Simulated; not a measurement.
# CaSc2: a trial structure relaxed

Where does CaSc2 go from the start given, cadmium chloride type (R-3m, No. 166)?

Program: an electronic-structure code. Level of theory: DFT PBE, scalar-relativistic, plane waves, PAW. These are calculated values, not measurements.

1 further run of the same task is left out (it didn't finish).

## (1) The structure to begin with

The structure is trigonal, space group R-3m (No. 166). Conventional cell: a = 3.753 Å, b = 3.753 Å, c = 17.003 Å, α = 90.00°, β = 90.00°, γ = 120.00°. Ca (site symmetry -3m) has 6 Sc at 2.59 Å as nearest neighbours. Around Sc (site symmetry 3m) lie 3 Ca at 2.59 Å.

Coordinates:

```
CELL_PARAMETERS angstrom
1.87652 1.08341 5.66758
-1.87652 1.08341 5.66758
0.00000 -2.16682 5.66758
ATOMIC_POSITIONS crystal
Ca 0.00000 0.00000 0.00000
Sc 0.75000 0.75000 0.75000
Sc 0.25000 0.25000 0.25000
```

## (2) A first look at the start

The input, input.yaml:

```yaml
crystal:
  lattice:
    - [1.8765238338, 1.0834115406, 5.6675820169]
    - [-1.8765238338, 1.0834115406, 5.6675820169]
    - [0.0, -2.1668230811, 5.6675820169]
  atoms:
    - { symbol: Ca, position: [0.0, 0.0, 0.0] }
    - { symbol: Sc, position: [0.75, 0.75, 0.75] }
    - { symbol: Sc, position: [0.25, 0.25, 0.25] }
basis:
  ecutwfc: 420
kpoints:
  mp_grid: { grid: [6, 6, 6] }
hamiltonian:
  xc: pbe
scf:
  occupations: { method: gaussian, width: 0.1 }
  lower_state_search: "off"
output:
  forces: true
  stress: true
  eigenvalues: true
```

Run with:

```sh
$ dft run input.yaml --threads 1 --pin off --max-ram 2560MiB --backend cpu --events-out ev --progress --plain --runs-dir out
```

Standard output (excerpt; [...] marks lines left out):

```text
[...]
SCF converged after 7 iterations
Free energy (F): -6084.059990 eV
[...]
E sigma→0 (E₀):  -6084.049658 eV
Entropy (-TS):   -0.020663 eV (-6.888 meV/atom)
Fermi energy:    9.940904 eV
[...]
--- Forces (eV/Å), atoms counted from 1 ---
  atom   1  Ca    -0.00000000     0.00000000    -0.00000000
  atom   2  Sc     0.00000000     0.00000000     3.17066480
  atom   3  Sc    -0.00000000    -0.00000000    -3.17066480
[...]
--- Stress (GPa, compression-positive) ---
       12.444160       0.000000       0.000000
       -0.000000      12.444160      -0.000000
        0.000000      -0.000000      11.311774
  P = ⅓ Tr σ = 12.0667 GPa (120.667 kbar)
--- Band table (eV; the first three rows and the last of 32) ---
  k-point 0: bands = ["-39.8215", "-39.7940", "-30.5527", "-18.4972", "-18.4972", "-18.4881", "-18.4881", "-18.4690", "-18.3559", "-11.8120", "-11.6837", "-11.6837", "5.4088", "8.7319", "8.8918", "9.4770", "9.4770", "10.1872", "10.1872", "11.1261"]
[...]
```

Run time: 1.3 s. Hardware: 1 thread of Intel Xeon 6975P-C (Granite Rapids), shared host; peak memory 0.4 GiB.

From the probe: pressure 12.1 GPa, largest force 3.17 eV/Å, gap on this mesh none (metal). Stress or forces are large, so a loose relaxation on a coarse mesh comes first.

## (3) Rough relaxation on the coarse mesh

Changes to input.yaml since step 2:

```diff
@@ -22 +22,6 @@
   eigenvalues: true
+relax:
+  adjacent_minimum: "off"
+  f_tol: 0.04
+  max_steps: 70
+  cell: { stress_tol: 0.4 }
```

Run with:

```sh
$ dft run input.yaml --threads 1 --pin off --max-ram 2560MiB --backend cpu --events-out ev --progress --plain --runs-dir out
```

Standard output:

```text
Warning: RAYON_NUM_THREADS=1 ignored (pool sized by the plan → 1); use --threads N
basis.fft_grid_basis auto: the FFT boxes are laid along the combinations [[1, 0, -1], [0, 1, -1], [0, 0, 1]] of the cell's own vectors, 3.753, 3.753 and 6.068 Å long. The dense box has 27×27×45 points. Along the cell's own vectors, as sized, it would have 45×45×45, 2.78 times as many. Of the 12 symmetry operations that the crystal satisfies within crystal.symmetry.tolerance (time reversal apart; of a slab, those that keep its plane) the dense box along the cell's own vectors carries 12, and the one as laid loses 8 of those. basis.fft_grid_basis: typed keeps the cell's own vectors: state it where this run's energies or levels are differenced outside the engine with another run's, or held beside a run that keeps those vectors.
Engine: dft, x86_64-unknown-linux-gnu
Pseudopotentials: kind: paw
Pseudopotential: Ca, paw, valence charge 10, recommended cutoff 420 eV (normal), Ca.paw
Pseudopotential: Sc, paw, valence charge 11, recommended cutoff 420 eV (normal), Sc.paw
Functional definition: PBE
  parameter kappa = 0.804
  parameter beta = 0.06672455060314922
  exchange = pbe_x(kappa = kappa, mu = beta*pi^2/3)
  correlation = pbe_c(beta = beta)
Crystal: 3 atoms, lattice volume = 69.135 Å³
Basis set: ecut = 420 eV, 1345 PW (Γ), FFT grids on a1−a3, a2−a3, a3, exchange–correlation on 54×54×90 points (8 copies of the dense FFT grid, shifted against one another)
Bands: 20, of which v1, the nominal top of the filled ones, is band 16 counted from 1 (15 counted from 0)
Symmetry: 12 space group operations
Space group: R-3m (ITA 166), of the structure as read, at distance tolerance 4.1e-5 Å
k-points: 32 of 216
Non-local potential: Ca, projectors of the file, l = 0: 3, l = 1: 2, l = 2: 2
Non-local potential: Sc, projectors of the file, l = 0: 3, l = 1: 2, l = 2: 3, l = 3: 1
PAW form: soft (Blöchl's): semilocal exchange-correlation on the pseudo side does not see the compensation charge
PAW one-centre angular grid: Ca, 110 points (default); XC on 64 Gauss nodes
PAW one-centre angular grid: Sc, 590 points (default); XC on 64 Gauss nodes
Initial density: superposition of atomic densities (neutral atoms: chi_scale 0, normalization atom), corrected by the library's trained network
Initial wavefunctions: pseudopotential atomic-orbital guess
Functional: x = pbe(κ = 0.804, μ = 0.2195149727645171), c = pbe(β = 0.06672455060314922)
SCF iter   1: F=—  HF=-6084.080572 eV  |F-HF|=—  |Δ(HF+E_count)|=         —  Δρ=8.58e-3  dr2=1.26e-1  ethr=1.77e-3  ⟨swp⟩=4.9  Hψ=3122  notcnv=0
preconditioner: auto → Kerker (q_TF=auto, 2.400 Å⁻¹)  [metal: Δε(μ)=0.023 eV  Ē_g=2.166 eV  σ=0.100 eV  W_gap=0.13  n_scr=16 (ndim 8)  ℏωp=12.6 eV  f_vac=0.000  D(μ)=3.90/eV (n_scr^D=28)]
SCF iter   2: F=—  HF=-6084.066622 eV  |F-HF|=—  |Δ(HF+E_count)|=   1.39e-2  Δρ=4.74e-3  dr2=4.03e-2  ethr=3.93e-4  ⟨swp⟩=1.1  Hψ=900  notcnv=0
SCF iter   3: F=—  HF=-6084.060464 eV  |F-HF|=—  |Δ(HF+E_count)|=   6.16e-3  Δρ=1.12e-3  dr2=2.25e-3  ethr=1.26e-4  ⟨swp⟩=2.0  Hψ=761  notcnv=0
SCF iter   4: F=—  HF=-6084.059999 eV  |F-HF|=—  |Δ(HF+E_count)|=   4.65e-4  Δρ=3.08e-4  dr2=9.99e-5  ethr=7.02e-6  ⟨swp⟩=2.0  Hψ=769  notcnv=0
SCF iter   5: F=—  HF=-6084.059993 eV  |F-HF|=—  |Δ(HF+E_count)|=   5.65e-6  Δρ=1.31e-4  dr2=1.33e-5  ethr=3.12e-7  ⟨swp⟩=2.1  Hψ=826  notcnv=0
SCF iter   6: F=—  HF=-6084.059990 eV  |F-HF|=—  |Δ(HF+E_count)|=   2.85e-6  Δρ=2.86e-5  dr2=7.99e-7  ethr=4.15e-8  ⟨swp⟩=2.1  Hψ=1058  notcnv=0
SCF iter   7: F=-6084.059990 eV  HF=-6084.059990 eV  |F-HF|=4.09e-10  |Δ(HF+E_count)|=   7.49e-9  Δρ=6.81e-6  dr2=3.37e-8  ethr=3.13e-10  ⟨swp⟩=5.2  Hψ=2709  notcnv=0
SCF 1 converged in 7 iterations: F = -6084.059990 eV  dr2 = 3.37e-8
relax step   1: F+E_penalty+E_count = -6084.05999004 eV  Δ(F+E_penalty+E_count) = +0.000e0 eV  max|allowed force component| = 3.171e0 eV/Å  Δτ_max = 0.0000 Å  P = +12.067 GPa  Ω = 69.135 Å³  (7 SCF iters, dr2 threshold 1.00e-7 eV, accepted)
Crystal: 3 atoms, lattice volume = 71.688 Å³
Basis set: ecut = 420 eV, 1423 PW (Γ), FFT grids on a1−a3, a2−a3, a3, exchange–correlation on 54×54×90 points (8 copies of the dense FFT grid, shifted against one another)
Initial density: handed on by an earlier stage of this run
Initial wavefunctions: those handed on with the density
SCF iter   1: F=—  HF=-6085.568554 eV  |F-HF|=—  |Δ(HF+E_count)|=         —  Δρ=2.19e-2  dr2=1.54e0  ethr=3.10e-3  ⟨swp⟩=7.0  Hψ=3471  notcnv=0
preconditioner: auto → Kerker (q_TF=auto, 2.385 Å⁻¹)  [metal: Δε(μ)=0.035 eV  Ē_g=2.153 eV  σ=0.100 eV  W_gap=0.20  n_scr=16 (ndim 8)  ℏωp=12.4 eV  f_vac=0.000  D(μ)=4.42/eV (n_scr^D=42)]
SCF iter   2: F=—  HF=-6085.390235 eV  |F-HF|=—  |Δ(HF+E_count)|=   1.78e-1  Δρ=1.13e-2  dr2=4.46e-1  ethr=3.10e-3  ⟨swp⟩=2.0  Hψ=1001  notcnv=0
SCF iter   3: F=—  HF=-6085.314873 eV  |F-HF|=—  |Δ(HF+E_count)|=   7.54e-2  Δρ=1.94e-3  dr2=1.13e-2  ethr=1.39e-3  ⟨swp⟩=2.2  Hψ=903  notcnv=0
SCF iter   4: F=—  HF=-6085.312745 eV  |F-HF|=—  |Δ(HF+E_count)|=   2.13e-3  Δρ=7.52e-4  dr2=6.38e-4  ethr=3.54e-5  ⟨swp⟩=1.9  Hψ=803  notcnv=0
SCF iter   5: F=—  HF=-6085.312645 eV  |F-HF|=—  |Δ(HF+E_count)|=   9.98e-5  Δρ=2.29e-4  dr2=5.66e-5  ethr=2.00e-6  ⟨swp⟩=2.0  Hψ=778  notcnv=0
SCF iter   6: F=—  HF=-6085.312637 eV  |F-HF|=—  |Δ(HF+E_count)|=   7.85e-6  Δρ=6.05e-5  dr2=3.61e-6  ethr=1.77e-7  ⟨swp⟩=2.1  Hψ=781  notcnv=0
SCF iter   7: F=-6085.312637 eV  HF=-6085.312637 eV  |F-HF|=1.77e-8  |Δ(HF+E_count)|=   2.37e-7  Δρ=1.41e-5  dr2=1.16e-7  ethr=9.37e-10  ⟨swp⟩=6.2  Hψ=2780  notcnv=0
SCF 2 converged in 7 iterations: F = -6085.312637 eV  dr2 = 1.16e-7
relax step   2: F+E_penalty+E_count = -6085.31263723 eV  Δ(F+E_penalty+E_count) = -1.253e0 eV  max|allowed force component| = 2.263e0 eV/Å  Δτ_max = 0.1948 Å  P = +8.891 GPa  Ω = 71.688 Å³  energy of the carried Pulay correction = -3.267e-4 eV  (7 SCF iters, dr2 threshold 3.00e-7 eV, accepted)
Crystal: 3 atoms, lattice volume = 75.449 Å³
Basis set: ecut = 420 eV, 1471 PW (Γ), FFT grids on a1−a3, a2−a3, a3, exchange–correlation on 54×54×90 points (8 copies of the dense FFT grid, shifted against one another)
SCF iter   1: F=—  HF=-6086.549908 eV  |F-HF|=—  |Δ(HF+E_count)|=         —  Δρ=2.15e-2  dr2=1.66e0  ethr=3.10e-3  ⟨swp⟩=7.2  Hψ=3644  notcnv=0
preconditioner: auto → Kerker (q_TF=auto, 2.365 Å⁻¹)  [metal: Δε(μ)=0.058 eV  Ē_g=2.101 eV  σ=0.100 eV  W_gap=0.29  n_scr=22 (ndim 8)  ℏωp=12.1 eV  f_vac=0.000  D(μ)=3.82/eV (n_scr^D=28)]
SCF iter   2: F=—  HF=-6086.365876 eV  |F-HF|=—  |Δ(HF+E_count)|=   1.84e-1  Δρ=1.09e-2  dr2=4.69e-1  ethr=3.10e-3  ⟨swp⟩=2.0  Hψ=1007  notcnv=0
SCF iter   3: F=—  HF=-6086.297007 eV  |F-HF|=—  |Δ(HF+E_count)|=   6.89e-2  Δρ=1.80e-3  dr2=5.78e-3  ethr=1.47e-3  ⟨swp⟩=2.2  Hψ=891  notcnv=0
SCF iter   4: F=—  HF=-6086.296000 eV  |F-HF|=—  |Δ(HF+E_count)|=   1.01e-3  Δρ=6.19e-4  dr2=4.04e-4  ethr=1.81e-5  ⟨swp⟩=1.8  Hψ=763  notcnv=0
SCF iter   5: F=—  HF=-6086.295970 eV  |F-HF|=—  |Δ(HF+E_count)|=   3.02e-5  Δρ=1.72e-4  dr2=3.19e-5  ethr=1.26e-6  ⟨swp⟩=2.0  Hψ=760  notcnv=0
SCF iter   6: F=—  HF=-6086.295965 eV  |F-HF|=—  |Δ(HF+E_count)|=   4.76e-6  Δρ=4.03e-5  dr2=2.22e-6  ethr=9.98e-8  ⟨swp⟩=2.3  Hψ=871  notcnv=0
SCF iter   7: F=-6086.295965 eV  HF=-6086.295965 eV  |F-HF|=2.54e-8  |Δ(HF+E_count)|=   2.57e-7  Δρ=9.44e-6  dr2=7.69e-8  ethr=9.37e-10  ⟨swp⟩=6.2  Hψ=2816  notcnv=0
SCF 3 converged in 7 iterations: F = -6086.295965 eV  dr2 = 7.69e-8
relax step   3: F+E_penalty+E_count = -6086.29596454 eV  Δ(F+E_penalty+E_count) = -9.833e-1 eV  max|allowed force component| = 1.223e0 eV/Å  Δτ_max = 0.1949 Å  P = +6.428 GPa  Ω = 75.449 Å³  energy of the carried Pulay correction = -7.865e-4 eV  (7 SCF iters, dr2 threshold 3.00e-7 eV, accepted)
[... from here on, the SCF cycles and remarks between the steps are left out ...]
relax step   4: F+E_penalty+E_count = -6086.78255684 eV  Δ(F+E_penalty+E_count) = -4.866e-1 eV  max|allowed force component| = 3.649e-1 eV/Å  Δτ_max = 0.1181 Å  P = +4.626 GPa  Ω = 79.087 Å³  energy of the carried Pulay correction = -1.209e-3 eV  (7 SCF iters, dr2 threshold 3.00e-7 eV, accepted)
relax step   5: F+E_penalty+E_count = -6087.06339261 eV  Δ(F+E_penalty+E_count) = -2.808e-1 eV  max|allowed force component| = 1.748e-1 eV/Å  Δτ_max = 0.0304 Å  P = +3.943 GPa  Ω = 80.019 Å³  energy of the carried Pulay correction = -1.313e-3 eV  (6 SCF iters, dr2 threshold 3.00e-7 eV, accepted)
relax step   6: F+E_penalty+E_count = -6087.29336364 eV  Δ(F+E_penalty+E_count) = -2.300e-1 eV  max|allowed force component| = 9.004e-2 eV/Å  Δτ_max = 0.0156 Å  P = +2.486 GPa  Ω = 82.366 Å³  energy of the carried Pulay correction = -1.571e-3 eV  (6 SCF iters, dr2 threshold 3.00e-7 eV, accepted)
relax step   7: F+E_penalty+E_count = -6087.48297123 eV  Δ(F+E_penalty+E_count) = -1.896e-1 eV  max|allowed force component| = 2.554e-2 eV/Å  Δτ_max = 0.0148 Å  P = +1.447 GPa  Ω = 83.651 Å³  energy of the carried Pulay correction = -1.709e-3 eV  (6 SCF iters, dr2 threshold 3.00e-7 eV, accepted)
relax step   8: F+E_penalty+E_count = -6087.64055715 eV  Δ(F+E_penalty+E_count) = -1.576e-1 eV  max|allowed force component| = 1.134e-2 eV/Å  Δτ_max = 0.0006 Å  P = +2.013 GPa  Ω = 80.860 Å³  energy of the carried Pulay correction = -1.407e-3 eV  (6 SCF iters, dr2 threshold 3.00e-7 eV, accepted)
relax step   9: F+E_penalty+E_count = -6087.69888166 eV  Δ(F+E_penalty+E_count) = -5.832e-2 eV  max|allowed force component| = 1.341e-1 eV/Å  Δτ_max = 0.0068 Å  P = -0.039 GPa  Ω = 82.584 Å³  energy of the carried Pulay correction = -1.595e-3 eV  (6 SCF iters, dr2 threshold 3.00e-7 eV, accepted)
relax step  10: F+E_penalty+E_count = -6087.70198253 eV  Δ(F+E_penalty+E_count) = -3.101e-3 eV  max|allowed force component| = 3.529e-2 eV/Å  Δτ_max = 0.0080 Å  P = +0.083 GPa  Ω = 82.095 Å³  energy of the carried Pulay correction = -1.542e-3 eV  (6 SCF iters, dr2 threshold 3.00e-7 eV, accepted)
relax step  11: F+E_penalty+E_count = -6087.85809596 eV  Δ(F+E_penalty+E_count) = -1.561e-1 eV  max|allowed force component| = 4.454e-2 eV/Å  Δτ_max = 0.0000 Å  P = +2.303 GPa  Ω = 82.095 Å³  stress off target by 6.16e0 GPa  SCF on the basis re-selected at this cell (its energy is not comparable with the rows above)  (7 SCF iters)
relax step  12: F+E_penalty+E_count = -6087.95082780 eV  Δ(F+E_penalty+E_count) = -9.273e-2 eV  max|allowed force component| = 1.231e-2 eV/Å  Δτ_max = 0.0086 Å  P = +1.149 GPa  Ω = 84.344 Å³  energy of the carried Pulay correction = -2.224e-4 eV  (6 SCF iters, dr2 threshold 3.00e-7 eV, accepted)
relax step  13: F+E_penalty+E_count = -6087.99875962 eV  Δ(F+E_penalty+E_count) = -4.793e-2 eV  max|allowed force component| = 3.113e-2 eV/Å  Δτ_max = 0.0099 Å  P = +0.403 GPa  Ω = 85.936 Å³  energy of the carried Pulay correction = -3.707e-4 eV  (6 SCF iters, dr2 threshold 3.00e-7 eV, accepted)
relax step  14: F+E_penalty+E_count = -6088.00699071 eV  Δ(F+E_penalty+E_count) = -8.231e-3 eV  max|allowed force component| = 1.766e-2 eV/Å  Δτ_max = 0.0003 Å  P = +0.130 GPa  Ω = 86.514 Å³  energy of the carried Pulay correction = -4.210e-4 eV  (6 SCF iters, dr2 threshold 3.00e-7 eV, accepted)
Basis set: ecut = 420 eV, 1707 PW (Γ), FFT grids on a1−a3, a2−a3, a3, exchange–correlation on 48×48×120 points (8 copies of the dense FFT grid, shifted against one another)
iter 1 solved again at ethr=2.03e-5 eV; its pass at ethr=3.10e-3 eV (dr2=6.51e-3 eV) is discarded
SCF iter   1: F=—  HF=-6088.007427 eV  |F-HF|=—  |Δ(HF+E_count)|=         —  Δρ=7.35e-5  dr2=5.13e-7  ethr=2.03e-5  ⟨swp⟩=1.5  Hψ=4172  notcnv=0
eigensolver tolerance schedule: the retry pair's looser diagonalisation over-reported the residual by 12685.07 of it (diagonalisation noise at an unbounded share of the residual, at the tolerance the schedule requests for it); recorded, not acted on — ethr = c·dr2/N_el stays at c = 1.0e-1
preconditioner: auto → Kerker (q_TF=auto, 2.312 Å⁻¹)  [metal: Δε(μ)=0.005 eV  Ē_g=2.109 eV  σ=0.100 eV  W_gap=0.03  n_scr=18 (ndim 8)  ℏωp=11.3 eV  f_vac=0.000  D(μ)=8.16/eV (n_scr^D=100)]
SCF iter   2: F=—  HF=-6088.007424 eV  |F-HF|=—  |Δ(HF+E_count)|=   2.44e-6  Δρ=4.00e-5  dr2=1.57e-7  ethr=1.60e-9  ⟨swp⟩=3.0  Hψ=1242  notcnv=0
SCF iter   3: F=—  HF=-6088.007425 eV  |F-HF|=—  |Δ(HF+E_count)|=   4.58e-7  Δρ=2.04e-6  dr2=5.12e-9  ethr=4.91e-10  ⟨swp⟩=2.0  Hψ=1023  notcnv=0
iter 4 did not close the SCF: its close was put off for the readings that it lacked (scf_convergence_deferred on its scf_iter line)
SCF iter   4: F=-6088.007425 eV  HF=-6088.007425 eV  |F-HF|=4.91e-11  |Δ(HF+E_count)|=  2.47e-10  Δρ=6.68e-7  dr2=2.30e-10  ethr=1.60e-11  ⟨swp⟩=1.5  Hψ=725  notcnv=0
iter 5 did not close the SCF: its close was put off for the readings that it lacked (scf_convergence_deferred on its scf_iter line)
SCF iter   5: F=-6088.007425 eV  HF=-6088.007425 eV  |F-HF|=1.82e-11  |Δ(HF+E_count)|=  3.82e-11  Δρ=1.61e-7  dr2=3.47e-11  ethr=1.00e-12  ⟨swp⟩=2.2  Hψ=872  notcnv=0
SCF iter   6: F=-6088.007425 eV  HF=-6088.007425 eV  |F-HF|=0.00e0  |Δ(HF+E_count)|=  1.82e-12  Δρ=3.77e-8  dr2=1.86e-12  ethr=1.00e-12  ⟨swp⟩=1.1  Hψ=1412  notcnv=0
SCF 15 converged in 6 iterations: F = -6088.007425 eV  dr2 = 1.86e-12
relax step  15: F+E_penalty+E_count = -6088.00742463 eV  Δ(F+E_penalty+E_count) = -4.339e-4 eV  max|allowed force component| = 1.777e-2 eV/Å  Δτ_max = 0.0000 Å  P = +0.132 GPa  Ω = 86.514 Å³  stress off target by 2.54e-1 GPa  SCF on the basis re-selected at this cell (its energy is not comparable with the rows above)  (6 SCF iters)
basis re-selected at this cell: Δ(F+E_penalty+E_count) = -4.339e-4 eV, ΔP = +0.002 GPa vs the last step (what re-selecting the basis moved, of the pressure what is left beyond the Pulay correction that the steps carried, after the strain that the cell walked since its last selection, with what the two solves' SCF thresholds leave and, on support functions, any second-order correction that the steps lacked; it is no measure of the basis error at this ecutwfc). The dense FFT grid was sized anew with the basis: this SCF ran on 24×24×60 points, the steps before it on 24×24×54, so part of this shift can come from that change (see relax.cell in the input reference). This SCF's stress stands 2.54e-1 GPa from its target on what of the cell is left free (relax.cell.stress_tol is 4.00e-1 GPa) and its largest allowed force component is 1.78e-2 eV/Å (relax.f_tol is 4.00e-2 eV/Å): within both
SCF converged after 6 iterations
Free energy (F): -6088.007425 eV
Harris-Foulkes:  -6088.007425 eV  (|F-HF|=0.00e0)
Internal energy: -6087.966620 eV  (E = F + TS)
E sigma→0 (E₀):  -6087.987022 eV
Entropy (-TS):   -0.040805 eV (-13.602 meV/atom)
Fermi energy:    7.718431 eV
--- Per-component energies (eV) ---
  E_band       = -514.666430
  E_kinetic    = 797.015100
  E_local      = -2616.420252  (includes V_loc(G=0)·N_el)
  E_nonlocal   = 230.673567
  E_hartree    = 898.881875
  E_xc         = -344.105315
  E_vxc        = -427.071772  (∫ρ·V_xc dr)
  E_paw        = -2769.279599  (= ΣΔE_a)
  E_vpaw       = -296.626830  (= ΣTr[D̂ρ^β])
  E_aug_tail   = 0.000012  (compensation charges beyond the density's cutoff)
  E_ewald      = -2284.732007
  E_smearing   = -0.040805  (= −TS)
  E_closure    = 0.000000  (closes the sum)
  Σ components = -6088.007425   (vs F -6088.007425, Δ=0.00e0)
--- Forces (eV/Å), atoms counted from 1 ---
  atom   1  Ca     0.00000000     0.00000000    -0.00000000
  atom   2  Sc    -0.00000000     0.00000000     0.01776671
  atom   3  Sc     0.00000000    -0.00000000    -0.01776671
  max |Σ_I F_I| component: 3.47e-18 eV/Å
--- Stress (GPa, compression-positive) ---
        0.071065      -0.000000       0.000000
       -0.000000       0.071065       0.000000
        0.000000       0.000000       0.253881
  P = ⅓ Tr σ = 0.1320 GPa (1.320 kbar)
--- Band table (eV; the first three rows and the last of 32) ---
  k-point 0: bands = ["-41.8659", "-41.8231", "-33.4979", "-20.5961", "-20.3879", "-20.3879", "-20.3675", "-20.3409", "-20.3409", "-14.4854", "-14.3726", "-14.3726", "3.0082", "5.1887", "5.2544", "7.9103", "9.0812", "9.1824", "9.1824", "9.2468"]
  k-point 1: bands = ["-41.8587", "-41.8209", "-33.4863", "-20.5839", "-20.4489", "-20.4021", "-20.3785", "-20.3547", "-20.3472", "-14.4707", "-14.4677", "-14.3940", "3.5564", "5.4710", "5.8568", "7.8264", "8.5663", "8.9214", "9.0859", "9.3678"]
  k-point 2: bands = ["-41.8426", "-41.8180", "-33.4629", "-20.5733", "-20.5400", "-20.4301", "-20.4289", "-20.3681", "-20.3610", "-14.6529", "-14.4413", "-14.4365", "4.9879", "6.2784", "6.7910", "7.6597", "8.0083", "8.3753", "8.8817", "9.3032"]
  k-point 31: bands = ["-41.8659", "-41.8231", "-33.4979", "-20.5969", "-20.3880", "-20.3880", "-20.3666", "-20.3409", "-20.3409", "-14.4856", "-14.3726", "-14.3726", "3.4925", "3.7960", "6.3456", "7.9216", "9.1510", "9.1510", "9.2548", "9.2825"]
--- Relaxed structure (13 steps of the walk, 13 accepted, 2 SCFs on fresh bases) ---
  F+E_penalty+E_count = -6088.00742463 eV   max|allowed force component| = 1.777e-2 eV/Å   (the final SCF, on the basis selected at the relaxed cell)
  cell:  # Å, volume = 86.5136 Å³
    - [1.7268422113269324, 0.9969928155822418, 8.375072044948254]
    - [-1.7268422113269324, 0.9969928155822418, 8.375072044948254]
    - [-1.0399927130067942e-33, -1.9939856310905977, 8.375072044957049]
  atoms:
    - { symbol: Ca, position: [1.1903042304588479e-19, 1.1903042304588479e-19, 1.1903042303701174e-19] }
    - { symbol: Sc, position: [0.784550669361572, 0.784550669361572, 0.7845506693615719] }
    - { symbol: Sc, position: [0.2154493306384282, 0.2154493306384282, 0.21544933063842817] }
```

Wall time 22 s (1 thread of Intel Xeon 6975P-C (Granite Rapids), shared host); peak memory 0.41 GiB.

The steps of the relaxation:

| step | E - E(step 1) (eV/cell) | largest force component (eV/Å) | pressure (GPa) | volume (Å³) |
| --- | --- | --- | --- | --- |
| 1 | 0.0000 | 3.1707 | 12.07 | 69.13 |
| 2 | -1.2526 | 2.2628 | 8.89 | 71.69 |
| 3 | -2.2360 | 1.2229 | 6.43 | 75.45 |
| 4 | -2.7226 | 0.3649 | 4.63 | 79.09 |
| 5 | -3.0034 | 0.1748 | 3.94 | 80.02 |
| 6 | -3.2334 | 0.0900 | 2.49 | 82.37 |
| 7 | -3.4230 | 0.0255 | 1.45 | 83.65 |
| 8 | -3.5806 | 0.0113 | 2.01 | 80.86 |
| 9 | -3.6389 | 0.1341 | -0.04 | 82.58 |
| 10 | -3.6420 | 0.0353 | 0.08 | 82.09 |
| 11 | -3.7981 | 0.0445 | 2.30 | 82.09 |
| 12 | -3.8908 | 0.0123 | 1.15 | 84.34 |
| 13 | -3.9388 | 0.0311 | 0.40 | 85.94 |
| 14 | -3.9470 | 0.0177 | 0.13 | 86.51 |
| 15 | -3.9474 | 0.0178 | 0.13 | 86.51 |

Step 1 is the start. Steps 11, 15 each repeat the geometry before them on a plane-wave basis chosen anew, so the energy can jump there without any move.

Lengths and angles in the start's conventional setting:

|  | before | after | change |
| --- | --- | --- | --- |
| a (Å) | 3.753 | 3.454 | -8.0 % |
| b (Å) | 3.753 | 3.454 | -8.0 % |
| c (Å) | 17.003 | 25.125 | +47.8 % |
| volume (Å³/atom) | 23.04 | 28.84 | +25.1 % |
| shortest distance (Å) | 2.589 | 3.160 | +22.1 % |
| space group (0.01 Å) | R-3m | R-3m | same |

The run keeps the 12 symmetry operations of the start, so it could not have lowered the symmetry.

(Part 1 of 2 ends here.)
